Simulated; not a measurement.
## ClFH₂SSn, SMILES [F][SnH]([SH])[Cl]: a rigid scan of one bond angle, step by step

Program: an electronic-structure code through its Python package.

The cells in order, each with its output:

**Cell 1**
```python
import dft as az
from ase import Atoms
```

**Cell 2**
```python
SETTINGS = {
    "basis": "def2-SVP",
    "xc": "HF",
    "fmax": 0.02,
}
```

**Cell 3**
```python
atoms = Atoms(["F", "Sn", "S", "Cl", "H", "H"], positions=[
    (-1.8823, 0.4297, -1.2906),
    (-0.2535, -0.0671, -0.4917),
    (0.0453, 1.156, 1.5547),
    (-0.228, -2.363, -0.0372),
    (1.0703, 0.2762, -1.6071),
    (1.2903, 0.5042, 1.8257),
])
```

**Cell 4**
```python
first = (
    az.Crystal.molecule_from_ase(atoms).calculation()
    .basis(gaussian=SETTINGS["basis"])
    .functional(SETTINGS["xc"])
    .relax(force_tolerance=SETTINGS["fmax"], max_steps=80)
)
atoms.positions = first.run().report["positions_ang"]
```

**Cell 5**
```python
rows = []
for angle in [85, 95, 105, 115, 125, 140, 160]:
    bent = atoms.copy()
    bent.set_angle(1, 2, 5, angle, indices=[5])
    calc = (
        az.Crystal.molecule_from_ase(bent).calculation()
        .basis(gaussian=SETTINGS["basis"])
        .functional(SETTINGS["xc"])
    )
    rows.append((angle, calc.run().report["free_energy_ev"]))
floor = min(e for _, e in rows)
for angle, e in rows:
    print(f"angle Sn1-S2-H5 = {angle:3d} deg   {1000 * (e - floor):9.1f} meV")
```
Output:
```text
angle Sn1-S2-H5 =  85 deg        60.9 meV
angle Sn1-S2-H5 =  95 deg         0.0 meV
angle Sn1-S2-H5 = 105 deg        54.4 meV
angle Sn1-S2-H5 = 115 deg       211.3 meV
angle Sn1-S2-H5 = 125 deg       456.4 meV
angle Sn1-S2-H5 = 140 deg       945.4 meV
angle Sn1-S2-H5 = 160 deg      1651.6 meV
```

Notes:
- The scan is rigid, and the energies are electronic, in a modest basis. The zero is the lowest point of the grid, which needn't be the minimum.
- def2 sets replace the cores of elements past krypton by effective core potentials.
- The whole script took 73 s on 1 thread of Arm Neoverse V2 (shared host), peak memory 0.25 GiB.
